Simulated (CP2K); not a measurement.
**GeSiH3ClO (SMILES [SiH3][O][Ge][Cl]) at PBE/TZV2P-MOLOPT-PBE-GTH (core potential)**

What is the energy change on altering one bond length of GeSiH3ClO at PBE/TZV2P-MOLOPT-PBE-GTH (core potential)? 

The results are computed with CP2K 2026.2.

1 further run of the same task is left out (set aside as unsound or not needed). Runs told in other sessions of the task aren't counted.

**1. The structure to begin with**

GeSiH3ClO: 7 atoms, total charge 0, spin state singlet. As SMILES, `[SiH3][O][Ge][Cl]`. Geometry: relaxed at PBE0-D4/def2-TZVP. This is one conformer, not always the lowest.

Bond lengths: Si1–O2 1.655 Å, O2–Ge3 1.768 Å, Ge3–Cl4 2.210 Å, Si1–H5 1.484 Å, Si1–H6 1.484 Å, Si1–H7 1.484 Å. Angles: Si1–O2–Ge3 138.4°, O2–Ge3–Cl4 99.4°, O2–Si1–H5 107.2°, O2–Si1–H6 110.4°, O2–Si1–H7 110.5°, H5–Si1–H6 109.5°, H5–Si1–H7 109.5°, H6–Si1–H7 109.7°.

**2. A single-point energy at PBE/TZV2P-MOLOPT-PBE-GTH (core potential)**

molecule.inp reads:

```
&GLOBAL
  PROJECT molecule
  RUN_TYPE ENERGY
  PRINT_LEVEL MEDIUM
&END

&FORCE_EVAL
  METHOD QS
  &DFT
    BASIS_SET_FILE_NAME BASIS_MOLOPT_UZH
    POTENTIAL_FILE_NAME POTENTIAL_UZH
    &QS
      METHOD GPW
      EPS_DEFAULT 1.0E-10
    &END
    &MGRID
      CUTOFF 400
      REL_CUTOFF 50
      NGRIDS 4
    &END
    &POISSON
      PERIODIC NONE
      POISSON_SOLVER MULTIPOLE
    &END
    &SCF
      SCF_GUESS ATOMIC
      EPS_SCF 1.0E-06
      MAX_SCF 80
      ADDED_MOS 10
      &DIAGONALIZATION
        ALGORITHM STANDARD
      &END
      &MIXING
        METHOD PULAY_MIXING
        ALPHA 0.3
        NBUFFER 8
      &END
    &END
    &XC
      &XC_FUNCTIONAL PBE
      &END
    &END
    &PRINT
      &MOMENTS
        PERIODIC F
        REFERENCE COM
        MAX_MOMENT 1
      &END
      &MO ON
        ENERGIES T
        OCCUPATION_NUMBERS T
        NDIGITS 6
        &EACH
          QS_SCF 0
        &END
        ADD_LAST NUMERIC
      &END
      &HIRSHFELD OFF
      &END
    &END
  &END
  &SUBSYS
    &CELL
      ABC 9.1 10.6 11.2
      PERIODIC NONE
    &END
    &COORD
      SCALED T
      Si   0.54434066   0.59983491   0.42880804
      O    0.57182418   0.44665566   0.44670089
      Ge   0.53249451   0.32812736   0.55301339
      Cl   0.41508791   0.44329717   0.68700446
      H    0.61153846   0.63579717   0.31299554
      H    0.38463736   0.62822170   0.42620982
      H    0.61536264   0.67187264   0.52671875
    &END
    &KIND Si
      BASIS_SET TZV2P-MOLOPT-PBE-GTH-q4
      POTENTIAL GTH-PBE-q4
    &END
    &KIND O
      BASIS_SET TZV2P-MOLOPT-PBE-GTH-q6
      POTENTIAL GTH-PBE-q6
    &END
    &KIND Ge
      BASIS_SET TZV2P-MOLOPT-PBE-GTH-q4
      POTENTIAL GTH-PBE-q4
    &END
    &KIND Cl
      BASIS_SET TZV2P-MOLOPT-PBE-GTH-q7
      POTENTIAL GTH-PBE-q7
    &END
    &KIND H
      BASIS_SET TZV2P-MOLOPT-PBE-GTH-q1
      POTENTIAL GTH-PBE-q1
    &END
  &END
&END
```

The run is started by

```sh
$ OMP_NUM_THREADS=1 cp2k.psmp -i molecule.inp > molecule.out 2>&1
```

Standard output, cut to the lines that bear on the results:

```text
CP2K| version string:                                       CP2K version 2026.2
[...]
 GLOBAL| Method name                                                        CP2K
[...]
 GLOBAL| Run type                                                         ENERGY
[...]
 DFT| Spin restricted Kohn-Sham (RKS) calculation                            RKS
 DFT| Multiplicity                                                             1
[...]
 DFT| Charge                                                                   0
[...]
 FUNCTIONAL| PBE:
 QS| Method:                                                                 GPW
[...]
 QS| Density cutoff [a.u.]:                                                200.0
[...]
 QS| Relative density cutoff [a.u.]:                                        25.0
[...]
                             - Atoms:                                          7
[...]
                             - Spherical basis functions:                    158
[...]
 Number of electrons:                                                         24
[...]
     1 NoMix/Diag. 0.30E+00    1.3     0.71859325       -40.3408614846 -4.03E+01
[...]
    18 Pulay/Diag. 0.30E+00    1.5     0.00000090       -40.6862126684 -1.55E-06
  *** SCF run converged in    18 steps ***
[...]
  Overlap energy of the core charge distribution:               0.00000016582888
  Self energy of the core charge distribution:                -98.07216008347241
  Core Hamiltonian energy:                                     25.21455211693149
  Hartree energy:                                              41.99120886125954
  Exchange-correlation energy:                                 -9.81981372893195
  Total energy:                                               -40.68621266838446
[...]
                     Mulliken Population Analysis
 #  Atom  Element  Kind  Atomic population                           Net charge
       1     Si       1          3.450414                              0.549586
       2     O        2          6.694047                             -0.694047
       3     Ge       3          3.271767                              0.728233
       4     Cl       4          7.329717                             -0.329717
       5     H        5          1.088551                             -0.088551
       6     H        5          1.083395                             -0.083395
       7     H        5          1.082109                             -0.082109
 # Total charge                             24.000000                 -0.000000
[...]
  Dipole moment [Debye]
    X=  0.6368346E+00 Y= -0.1062226E+01 Z= -0.7018685E+00  Total=      1.4235527
 ENERGY| Total FORCE_EVAL ( QS ) energy [hartree]            -40.686212668384456
[...]
```

It took 28 s on 1 thread of Arm Neoverse V1, shared host; peak memory 1.4 GiB.

**3. The distorted shape at the same level**

run.inp reads:

```
&FORCE_EVAL
    METHOD QS
    &DFT
        BASIS_SET_FILE_NAME BASIS_MOLOPT_UZH
        POTENTIAL_FILE_NAME POTENTIAL_UZH
        CHARGE 0
        MULTIPLICITY 1
        ! Quickstep
        &QS
            METHOD GPW
            EPS_DEFAULT 1.0E-10
        &END
        &MGRID
            CUTOFF 400
            REL_CUTOFF 50
            NGRIDS 4
        &END
        ! isolated system
        &POISSON
            PERIODIC NONE
            POISSON_SOLVER MULTIPOLE
        &END
        ! SCF settings
        &SCF
            SCF_GUESS ATOMIC
            EPS_SCF 1.0E-06
            MAX_SCF 150
            ADDED_MOS 3
            &DIAGONALIZATION
                ALGORITHM STANDARD
            &END
            &MIXING
                METHOD BROYDEN_MIXING
                ALPHA 0.3
                NBUFFER 8
            &END
        &END
        ! exchange and correlation
        &XC
            &XC_FUNCTIONAL PBE
            &END
        &END
        ! extra output
        &PRINT
            &MOMENTS
                PERIODIC F
                REFERENCE COM
                MAX_MOMENT 1
            &END
            &MO ON
                ENERGIES T
                OCCUPATION_NUMBERS T
                NDIGITS 6
                &EACH
                    QS_SCF 0
                &END
                ADD_LAST NUMERIC
            &END
            &HIRSHFELD OFF
            &END
        &END
    &END
    &SUBSYS
        &CELL
            ABC [angstrom] 9.8 10.7 12.7
            PERIODIC NONE
        &END
        &COORD
            Si     4.954000     6.370730     6.330910
            O      5.204100     4.747030     6.531310
            Ge     4.846200     3.490630     7.722010
            Cl     3.777800     4.711430     9.222710
            H      6.299300     7.209370     3.477289
            H      3.500700     6.671630     6.301810
            H      5.600300     7.134330     7.427510
        &END
        &KIND Si
            BASIS_SET TZV2P-MOLOPT-PBE-GTH-q4
            POTENTIAL GTH-PBE-q4
        &END
        &KIND O
            BASIS_SET TZV2P-MOLOPT-PBE-GTH-q6
            POTENTIAL GTH-PBE-q6
        &END
        &KIND Ge
            BASIS_SET TZV2P-MOLOPT-PBE-GTH-q4
            POTENTIAL GTH-PBE-q4
        &END
        &KIND Cl
            BASIS_SET TZV2P-MOLOPT-PBE-GTH-q7
            POTENTIAL GTH-PBE-q7
        &END
        &KIND H
            BASIS_SET TZV2P-MOLOPT-PBE-GTH-q1
            POTENTIAL GTH-PBE-q1
        &END
    &END
&END

&GLOBAL
    PROJECT run
    RUN_TYPE ENERGY
    PRINT_LEVEL MEDIUM
&END
```

The run is started by

```sh
$ OMP_NUM_THREADS=1 cp2k.psmp -i run.inp -o run.out
```

Standard output, cut to the lines that bear on the results:

```text
CP2K| version string:                                       CP2K version 2026.2
[...]
 GLOBAL| Method name                                                        CP2K
[...]
 GLOBAL| Run type                                                         ENERGY
[...]
 GENERATE| WARNING:: No connections detected for Hydrogen - Atom Nr:         5 !
 GENERATE|  Preliminary Number of Bonds generated:                             0
 GENERATE|  Achieved consistency in connectivity generation.
[...]
 DFT| Spin restricted Kohn-Sham (RKS) calculation                            RKS
 DFT| Multiplicity                                                             1
[...]
 DFT| Charge                                                                   0
[...]
 FUNCTIONAL| PBE:
 QS| Method:                                                                 GPW
[...]
 QS| Density cutoff [a.u.]:                                                200.0
[...]
 QS| Relative density cutoff [a.u.]:                                        25.0
[...]
                             - Atoms:                                          7
[...]
                             - Spherical basis functions:                    158
[...]
 Number of electrons:                                                         24
[...]
     1 NoMix/Diag. 0.30E+00    1.8     0.70430488       -40.2543816758 -4.03E+01
[...]
    27 Broy./Diag. 0.30E+00    2.2     0.00000064       -40.5349329632 -3.56E-07
  *** SCF run converged in    27 steps ***
[...]
  Overlap energy of the core charge distribution:               0.00000015629953
  Self energy of the core charge distribution:                -98.07216008347241
  Core Hamiltonian energy:                                     24.96767624255443
  Hartree energy:                                              42.22681508079324
  Exchange-correlation energy:                                 -9.65726435934344
  Total energy:                                               -40.53493296316866
[...]
  Dipole moment [Debye]
    X= -0.4770943E+00 Y= -0.2170200E+01 Z=  0.1823604E+01  Total=      2.8745294
 ENERGY| Total FORCE_EVAL ( QS ) energy [hartree]            -40.534932963168657
[...]
```

It took 57 s on 1 thread of Arm Neoverse V1, shared host; peak memory 1.8 GiB.

**4. What came out**

Level: PBE/TZV2P-MOLOPT-PBE-GTH (core potential).

| quantity | value |
| --- | --- |
| first shape: total energy | -40.68621 Eh |
| first shape: dipole moment | 1.42 D |
| first shape: HOMO energy | -7.09 eV |
| first shape: LUMO energy | -3.27 eV |
| first shape: HOMO–LUMO gap | 3.82 eV |
| distorted shape: total energy | -40.53493 Eh |
| distorted shape: dipole moment | 2.87 D |
| distorted shape: HOMO energy | -5.39 eV |
| distorted shape: LUMO energy | -3.98 eV |
| distorted shape: HOMO–LUMO gap | 1.41 eV |
| energy change with the Si1–H5 bond stretched from 1.484 to 3.264 Å | 4.117 eV |

What this shows: One bond (distorted shape) is far stretched, which a spin-restricted single reference describes badly; a broken-symmetry solution may lie lower. With the Si1–H5 bond stretched from 1.484 to 3.264 Å the energy rises by 4.12 eV (95 kcal/mol). The first shape isn't relaxed at this level, so the change isn't measured from a minimum. A restricted reference can't describe the breaking bond well at this length.
